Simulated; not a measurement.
# Ba3TeRu: a trial structure relaxed, part 2 of 4

Aim: relax Ba3TeRu from this start, cubic perovskite type (Pm-3m, No. 221), and see where it ends.

DFT PBE, scalar-relativistic, plane waves, PAW.

**4. The relaxation**

input.yaml reads:

```yaml
crystal:
  lattice:
    - [5.7389986839, 0.0, 0.0]
    - [0.0, 5.7389986839, 0.0]
    - [0.0, 0.0, 5.7389986839]
  atoms:
    - { symbol: Ba, position: [0.0, 0.5, 0.5] }
    - { symbol: Ba, position: [0.5, 0.0, 0.5] }
    - { symbol: Ba, position: [0.5, 0.5, 0.0] }
    - { symbol: Te, position: [0.0, 0.0, 0.0] }
    - { symbol: Ru, position: [0.5, 0.5, 0.5] }
basis:
  ecutwfc: 420
kpoints:
  mp_grid: { grid: [8, 8, 8] }
hamiltonian:
  xc: pbe
scf:
  occupations: { method: gaussian, width: 0.1 }
output:
  forces: true
  stress: true
  eigenvalues: true
relax:
  adjacent_minimum: "off"
  f_tol: 0.01
  max_steps: 80
  cell: { stress_tol: 0.05 }
```

Command:

```bash
$ dft run input.yaml --threads 1 --pin off --max-ram 2560MiB --backend cpu --events-out ev --progress --plain --runs-dir out
```

Log (excerpt; [...] marks lines left out):

```text
Warning: RAYON_NUM_THREADS=1 ignored (pool sized by the plan → 1); use --threads N
[...]
Pseudopotentials: kind: paw
Pseudopotential: Ba, paw, valence charge 10, recommended cutoff 420 eV (normal), Ba.paw
Pseudopotential: Te, paw, valence charge 16, recommended cutoff 420 eV (normal), Te.paw
Pseudopotential: Ru, paw, valence charge 16, recommended cutoff 420 eV (normal), Ru.paw
Functional definition: PBE
[...]
Crystal: 5 atoms, lattice volume = 189.020 Å³
[...]
  cell:  # Å, volume = 191.1595 Å³
    - [5.76056806137283, 0.0, 3.5308715647099323e-34]
    - [0.0, 5.76056806137283, 0.0]
    - [2.8888949165808538e-34, 0.0, 5.76056806137283]
  atoms:
    - { symbol: Ba, position: [-1.1885351890626231e-36, 0.5, 0.5] }
    - { symbol: Ba, position: [0.5, -1.747845867483443e-38, 0.5] }
    - { symbol: Ba, position: [0.5, 0.5, -7.8653064002925e-38] }
    - { symbol: Te, position: [1.4332336105601623e-36, 1.5730612805824917e-37, 8.739229343267151e-39] }
    - { symbol: Ru, position: [0.5, 0.5, 0.5] }
```

Run time: 56 s. Hardware: 1 thread of Arm Neoverse V2, shared host; peak memory 0.55 GiB.

Step by step:

```
step  E - E(step 1) (eV/cell)  largest force component (eV/Å)  pressure (GPa)  volume (Å³)
   1                   0.0000                          0.0000            0.30       189.02
   2                  -0.0017                          0.0000            0.09       190.49
   3                  -0.0018                          0.0000            0.00       191.16
   4                  -0.0020                          0.0000            0.00       191.16
```

Step 1 is the start. Step 4 repeats the geometry before it on a plane-wave basis chosen anew for that cell, so its energy need not be comparable with the rows above.

|  | before | after | change |
| --- | --- | --- | --- |
| a (Å) | 5.739 | 5.761 | +0.4 % |
| b (Å) | 5.739 | 5.761 | +0.4 % |
| c (Å) | 5.739 | 5.761 | +0.4 % |
| volume (Å³/atom) | 37.80 | 38.23 | +1.1 % |
| shortest distance (Å) | 2.869 | 2.880 | +0.4 % |
| space group (0.01 Å) | Pm-3m | Pm-3m | same |

The run keeps the 48 symmetry operations of the start, so it could not have lowered the symmetry.

**5. Reference for the rattle test**

input.yaml reads:

```yaml
crystal:
  lattice:
    - [5.7605680614, 0.0, 0.0]
    - [0.0, 5.7605680614, 0.0]
    - [0.0, 0.0, 5.7605680614]
  atoms:
    - { symbol: Ba, position: [0.0, 0.5, 0.5] }
    - { symbol: Ba, position: [0.5, 0.0, 0.5] }
    - { symbol: Ba, position: [0.5, 0.5, 0.0] }
    - { symbol: Te, position: [0.0, 0.0, 0.0] }
    - { symbol: Ru, position: [0.5, 0.5, 0.5] }
basis:
  ecutwfc: 420
kpoints:
  mp_grid: { grid: [4, 4, 4] }
hamiltonian:
  xc: pbe
scf:
  occupations: { method: gaussian, width: 0.1 }
output:
  forces: true
  stress: true
  eigenvalues: true
```

Command:

```bash
$ dft run input.yaml --threads 1 --pin off --max-ram 2560MiB --backend cpu --events-out ev --progress --plain --runs-dir out
```

Log (excerpt; [...] marks lines left out):

```text
[...]
SCF converged after 8 iterations
Free energy (F): -30709.369805 eV
[...]
E sigma→0 (E₀):  -30709.354292 eV
Entropy (-TS):   -0.031025 eV (-6.205 meV/atom)
Fermi energy:    9.607964 eV
[...]
--- Forces (eV/Å), atoms counted from 1 ---
  atom   1  Ba     0.00000000     0.00000000     0.00000000
  atom   2  Ba    -0.00000000    -0.00000000     0.00000000
  atom   3  Ba     0.00000000    -0.00000000     0.00000000
  atom   4  Te    -0.00000000     0.00000000    -0.00000000
  atom   5  Ru     0.00000000    -0.00000000     0.00000000
[...]
--- Stress (GPa, compression-positive) ---
       -0.237103       0.000000       0.000000
        0.000000      -0.237103       0.000000
       -0.000000       0.000000      -0.237103
  P = ⅓ Tr σ = -0.2371 GPa (-2.371 kbar)
--- Band table (eV; the first three rows and the last of 10) ---
[...]
```

Run time: 4.6 s. Hardware: 1 thread of Arm Neoverse V2, shared host; peak memory 0.43 GiB.

(Part 2 of 4 ends here.)
